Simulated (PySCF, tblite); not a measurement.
**C₇H₇BO: geometry, infrared bands and NMR shifts**

Aim: predict the infrared bands and NMR shifts of C₇H₇BO (`CC#CBc1ccco1`).

The runs use tblite 0.8.0 and PySCF 2.14.0, with density-fitted response routines of our own; the level of theory stands in each step. All values are computed, except where a source is named. Atoms count from 0, in the outputs and in this text.

## Step 1: Starting geometry

16 atoms, charge 0, multiplicity 1; geometry from: force field or distance geometry start.

Bonds of the start (Å): C0–C1 1.48, C1–C2 1.22, C2–B3 1.54, B3–C4 1.54, C4–C5 1.38, C5–C6 1.38, C6–C7 1.36, C7–O8 1.30, O8–C4 1.33, C0–H9 1.12, C0–H10 1.11, C0–H11 1.09, B3–H12 1.20, C5–H13 1.09, C6–H14 1.09, C7–H15 1.11.

## Step 2: Relaxing the molecule with GFN2-xTB

What the job is given:

```
{"job": {"kind": "relax", "xc": "GFN2-xTB", "basis": "xTB"}, "charge": 0, "multiplicity": 1}
C      3.825500    -0.079300    -0.135000
C      2.430900    -0.469800     0.186100
C      1.305600    -0.821900     0.483800
B     -0.123100    -1.264500     0.839700
C     -1.332200    -0.374100     0.497500
C     -1.397400     0.983800     0.244800
C     -2.719100     1.255500    -0.026400
C     -3.405200     0.080600     0.066300
O     -2.558300    -0.861300     0.366300
H      4.552100    -0.696700     0.458900
H      4.005300    -0.166700    -1.225200
H      3.965000     0.952700     0.195900
H     -0.322100    -2.324500     1.376900
H     -0.556300     1.681900     0.265600
H     -3.188300     2.213000    -0.262200
H     -4.489900    -0.099900    -0.077000
```

Run with:

```
OMP_NUM_THREADS=1 python probes_run.py task.json out
```

The driver reads the jobs from task.json and runs them one after another.

The program printed:

```text
step      E/eV     max force
  0    -646.82460    2.591
  1    -646.97429    1.085
  2    -647.01286    1.083
  3    -647.03135    1.113
  4    -647.05326    0.325
  5    -647.06095    0.231
  6    -647.06815    0.223
  7    -647.07313    0.227
  8    -647.07744    0.188
  9    -647.08072    0.138
 10    -647.08323    0.121
 11    -647.08496    0.100
 12    -647.08614    0.103
 13    -647.08713    0.087
 14    -647.08818    0.100
 15    -647.08925    0.087
 16    -647.09022    0.070
 17    -647.09113    0.082
 18    -647.09215    0.097
 19    -647.09347    0.121
 20    -647.09498    0.104
 21    -647.09631    0.103
 22    -647.09727    0.075
 23    -647.09794    0.072
 24    -647.09851    0.074
 25    -647.09904    0.058
 26    -647.09948    0.046
 27    -647.09984    0.057
 28    -647.10021    0.071
 29    -647.10065    0.064
 30    -647.10112    0.054
 31    -647.10154    0.048
 32    -647.10192    0.060
 33    -647.10233    0.068
 34    -647.10286    0.057
 35    -647.10351    0.060
 36    -647.10419    0.068
 37    -647.10482    0.077
 38    -647.10546    0.077
 39    -647.10624    0.074
 40    -647.10719    0.084
 41    -647.10817    0.078
 42    -647.10903    0.069
 43    -647.10974    0.077
 44    -647.11043    0.076
 45    -647.11128    0.092
 46    -647.11241    0.098
 47    -647.11363    0.083
 48    -647.11460    0.072
 49    -647.11518    0.051
 50    -647.11558    0.056
 51    -647.11598    0.071
 52    -647.11634    0.082
 53    -647.11675    0.057
 54    -647.11718    0.041
 55    -647.11751    0.054
 56    -647.11788    0.061
 57    -647.11824    0.060
 58    -647.11859    0.048
 59    -647.11892    0.036
 60    -647.11918    0.043
 61    -647.11938    0.028
 62    -647.11954    0.027
 63    -647.11966    0.025
 64    -647.11975    0.023
 65    -647.11982    0.020
 66    -647.11991    0.019
 67    -647.12001    0.021
 68    -647.12009    0.019
 69    -647.12014    0.015
 70    -647.12016    0.010
```

Step by step: (not every step is listed)

```tsv
step	energy from step 0 (eV)	largest force (eV/Å)
0	0.0000	2.5908
1	-0.1497	1.0849
2	-0.1883	1.0828
3	-0.2067	1.1135
4	-0.2287	0.3253
5	-0.2364	0.2307
6	-0.2435	0.2232
7	-0.2485	0.2268
8	-0.2528	0.1878
13	-0.2625	0.0867
18	-0.2675	0.0973
23	-0.2733	0.0720
28	-0.2756	0.0710
33	-0.2777	0.0677
38	-0.2809	0.0770
43	-0.2851	0.0774
48	-0.2900	0.0720
53	-0.2921	0.0568
58	-0.2940	0.0484
63	-0.2951	0.0254
65	-0.2952	0.0203
66	-0.2953	0.0195
67	-0.2954	0.0209
68	-0.2955	0.0190
69	-0.2955	0.0154
70	-0.2956	0.0099
```

Close pairs (by a distance rule), those that changed most:

```tsv
bond	before (Å)	after (Å)	change (Å)
C0–C1	1.483	1.445	-0.038
C2–B3	1.537	1.499	-0.038
C4–O8	1.326	1.364	+0.038
C7–H15	1.109	1.074	-0.035
B3–H12	1.205	1.171	-0.033
C0–H9	1.123	1.090	-0.033
C5–C6	1.376	1.405	+0.029
C7–O8	1.302	1.330	+0.028
```

The end geometry stands in the next job.

## Step 3: Vibrational analysis with GFN2-xTB

What the job is given:

```
{"job": {"kind": "ir", "xc": "GFN2-xTB", "basis": "xTB"}, "charge": 0, "multiplicity": 1}
C      3.744703    -0.003384     0.014208
C      2.397601    -0.476008     0.237293
C      1.268877    -0.868337     0.421626
B     -0.122775    -1.376706     0.651475
C     -1.299438    -0.426769     0.408553
C     -1.327704     0.892629    -0.007857
C     -2.675743     1.283807    -0.068863
C     -3.391881     0.183137     0.313452
O     -2.586726    -0.835760     0.598418
H      4.458405    -0.613037     0.568832
H      3.981089    -0.065666    -1.048571
H      3.838003     1.035666     0.331702
H     -0.307790    -2.476669     1.009533
H     -0.468643     1.490855    -0.236615
H     -3.066719     2.239850    -0.353259
H     -4.448856     0.025335     0.416144
```

The program printed:

```text
mode    cm-1     km/mol
  1      25.0      0.14
  2      57.9      0.34
  3      60.6      0.65
  4     175.5      0.07
  5     203.0      0.58
  6     220.4      2.37
  7     291.2      1.47
  8     362.4      0.03
  9     374.9      1.15
 10     586.9      3.68
 11     614.8     25.28
 12     674.9     18.59
 13     721.5     64.65
 14     785.0      6.49
 15     788.0     29.88
 16     829.5      5.53
 17     857.8      0.00
 18     860.2      2.47
 19     929.3      3.82
 20     995.7     76.25
 21    1005.4      8.22
 22    1028.6     12.83
 23    1048.2     25.97
 24    1105.1     27.28
 25    1129.7      6.11
 26    1185.8     23.33
 27    1222.1     32.44
 28    1283.7     80.55
 29    1379.8     24.66
 30    1384.2      3.39
 31    1413.3    189.90
 32    1449.5      6.59
 33    1452.8      6.64
 34    1535.6     47.70
 35    2308.8    304.48
 36    2630.5    138.58
 37    2994.8     20.96
 38    2996.4     21.89
 39    3004.1     32.17
 40    3152.0      8.30
 41    3173.0     21.02
 42    3183.2     21.17
```

Which atoms move in the most intense modes:

```tsv
cm⁻¹	km/mol	atoms
722	64.7	H12 40 %, B3 29 %, C4 21 %
996	76.2	H12 42 %, B3 11 %
1222	32.4	C7 28 %, O8 25 %, H13 10 %
1284	80.5	B3 37 %, C4 15 %, C5 10 %
1413	189.9	C4 38 %, C7 26 %, C6 14 %, C5 10 %
1536	47.7	C7 24 %, C4 23 %, C5 22 %, C6 22 %
2309	304.5	C1 52 %, C2 47 %
2630	138.6	H12 92 %
```

## Step 4: NMR shieldings: PBE0/pcSseg-1

The job, as its differences from that of step 3:

```diff
@@ -1,2 +1,2 @@
-{"job": {"kind": "ir", "xc": "GFN2-xTB", "basis": "xTB"}, "charge": 0, "multiplicity": 1}
+{"job": {"kind": "nmr", "xc": "PBE0", "basis": "pcSseg-1"}, "charge": 0, "multiplicity": 1}
 C      3.744703    -0.003384     0.014208
```

Level: GIAO PBE0/pcSseg-1 NMR shielding, non-relativistic, gas phase.

The program printed:

```text
coarse grid: 14120 points
cycle   1  E = -370.3446137504  dE =  1.567e+00  |g| = 5.197e-01  |ddm| = 3.968e+00
cycle   2  E = -370.2963685682  dE =  4.825e-02  |g| = 7.039e-01  |ddm| = 1.149e+00
cycle   3  E = -370.4040013094  dE = -1.076e-01  |g| = 1.976e-01  |ddm| = 6.616e-01
cycle   4  E = -370.4128767223  dE = -8.875e-03  |g| = 6.243e-02  |ddm| = 1.828e-01
cycle   5  E = -370.4137867390  dE = -9.100e-04  |g| = 2.100e-02  |ddm| = 6.313e-02
cycle   6  E = -370.4138809640  dE = -9.422e-05  |g| = 5.999e-03  |ddm| = 1.825e-02
cycle   7  E = -370.4138880713  dE = -7.107e-06  |g| = 2.580e-03  |ddm| = 7.061e-03
final grid: 138480 points
cycle   8  E = -370.4768995387  dE = -1.686e-05  |g| = 1.428e-02  |ddm| = 3.879e-02
cycle   9  E = -370.4768048549  dE =  9.468e-05  |g| = 2.601e-02  |ddm| = 2.620e-02
cycle  10  E = -370.4769396498  dE = -1.348e-04  |g| = 2.138e-03  |ddm| = 1.834e-02
cycle  11  E = -370.4769408001  dE = -1.150e-06  |g| = 3.566e-04  |ddm| = 2.114e-03
cycle  12  E = -370.4769408167  dE = -1.654e-08  |g| = 2.270e-04  |ddm| = 3.936e-04
cycle  13  E = -370.4769408284  dE = -1.177e-08  |g| = 7.666e-05  |ddm| = 2.104e-04
cycle  14  E = -370.4769408300  dE = -1.534e-09  |g| = 1.711e-05  |ddm| = 6.963e-05
cycle  15  E = -370.4769408300  dE = -7.378e-11  |g| = 4.519e-06  |ddm| = 1.879e-05
converged SCF energy = -370.4769408300

GIAO shielding tensors (ppm)
atom      isotropic    diamagn.    paramagn.     s11        s22        s33       span
  0 C      179.236     252.119     -72.883    172.023    172.977    192.707     20.684
  1 C       51.043     275.748    -224.705    -19.810      1.628    171.311    191.121
  2 C       88.549     256.632    -168.083     -4.095     -0.586    270.329    274.425
  3 B       58.686     197.354    -138.668     13.664     33.939    128.455    114.790
  4 C       11.624     257.509    -245.885    -79.361     11.842    102.391    181.752
  5 C       48.223     253.130    -204.907    -43.870     30.270    158.268    202.137
  6 C       68.184     257.209    -189.025    -19.112     61.939    161.726    180.838
  7 C       30.286     252.246    -221.960    -54.280     38.466    106.670    160.950
  8 O        6.602     398.792    -392.189   -163.682    -75.164    258.653    422.335
  9 H       29.269      25.151       4.118     24.283     27.628     35.894     11.611
 10 H       29.304      29.053       0.251     24.978     27.450     35.484     10.505
 11 H       29.326      30.435      -1.109     24.384     27.916     35.677     11.292
 12 H       25.757      29.975      -4.218     24.421     24.616     28.233      3.812
 13 H       23.795      35.041     -11.246     21.384     22.496     27.506      6.122
 14 H       24.887      31.482      -6.595     23.006     25.457     26.198      3.192
 15 H       23.821      28.591      -4.769     21.007     24.905     25.552      4.545
```

Wall time 56 s (1 thread of Arm Neoverse N1, shared host); peak memory 0.83 GiB.

The references, computed at this level on geometries of the same kind, shield at (ppm): 1H TMS 31.72, 13C TMS 186.9, 17O H2O 336.1, 11B BF3·OEt2 100.1. Their shielding less the atom's gives the shift. The references are single molecules in the gas phase, so shifts against H2O, NH3, PH3, H3PO4 or CFCl3 are not on the usual liquid scales and can be off by tens of ppm. Atoms listed in one row are averaged.

```tsv
atoms	environment	σ (ppm)	δ (ppm)	δ scaled to CDCl3
C4	substituted aromatic carbon next to the ring oxygen	11.6	175.3	169.2
C7	aromatic CH next to the ring oxygen	30.3	156.6	151.0
C5	aromatic CH	48.2	138.7	133.5
C1	alkyne carbon	51.0	135.9	130.7
C6	aromatic CH	68.2	118.7	114.0
C2	alkyne carbon	88.5	98.4	94.1
C0	propargylic methyl carbon	179.2	7.7	5.6
H13	hydrogen on an aromatic CH	23.80	7.92	7.57
H15	hydrogen on an aromatic CH next to the ring oxygen	23.82	7.90	7.55
H14	hydrogen on an aromatic CH	24.89	6.83	6.54
H12	hydrogen on a boron bonded to 2 C	25.76	5.96	–
H9, H10, H11	hydrogen on a propargylic methyl carbon	29.30	2.42	2.38
B3	boron bonded to 2 C, H	58.7	41.4	–
O8	aromatic ring oxygen	6.6	329.5	–
```

The scaled column applies a straight-line fit of computed shieldings to shifts measured in CDCl3 (root-mean-square error 0.16 ppm for H, 1.9 ppm for C).

The run also stored atomic charges by several schemes (e):

```tsv
atoms	Mulliken	IAO	Hirshfeld	ESP fit
C0	-0.16	-0.44	-0.09	-0.57
C1	-0.22	0.01	-0.02	0.37
C2	-0.24	-0.17	-0.14	-0.70
B3	0.33	0.05	0.11	0.56
C4	0.00	0.03	-0.02	-0.09
C5	-0.11	-0.16	-0.06	0.03
C6	-0.16	-0.23	-0.09	-0.46
C7	0.18	0.04	0.03	0.19
O8	-0.37	-0.21	-0.05	-0.24
```

Mayer bond orders: C0–C1 1.18, C1–C2 2.51, C2–B3 1.11, B3–C4 1.08, C4–C5 1.48, C5–C6 1.32, C6–C7 1.52, C7–O8 1.15, O8–C4 0.97.

Ring of atoms C4, C5, C6, C7, O8: NICS(0) -10.9, NICS(1) -10.7, NICS(1)zz -27.0 ppm (means of both faces).

## Step 5: Results

| quantity | value |
| --- | --- |
| strongest single infrared mode (GFN2-xTB) | 2309 cm⁻¹, 304 km/mol |
| zero-point energy (GFN2-xTB) | 73.6 kcal/mol |
| 13C shifts against TMS (PBE0/pcSseg-1) | 175.3, 156.6, 138.7, 135.9, 118.7, 98.4, 7.7 ppm |
| 1H shifts against TMS (PBE0/pcSseg-1, means over atoms taken as alike) | 7.92, 7.90, 6.83, 5.96, 2.42 ppm |
| 11B shifts against BF3·OEt2 (PBE0/pcSseg-1) | 41.4 ppm |
| 17O shifts against H2O (PBE0/pcSseg-1) | 329.5 ppm |

What this shows: The optimisation took 70 steps and gained 0.296 eV; among the close pairs (by a distance rule), C0–C1 changed most, from 1.483 to 1.445 Å. All 42 modes are real, so the xTB geometry is a minimum. The strongest single mode, at 2309 cm⁻¹, moves mainly C1 and C2. GFN2-xTB is a fitted tight-binding method: band positions and strengths are rough. Its intensities can rank the bands wrongly. At PBE0/pcSseg-1: The widest tensor belongs to O8: span 422 ppm, with a paramagnetic part of -392 ppm. NICS(1)zz of -27 ppm above the planar ring from C4 marks a diatropic (aromatic) ring current.
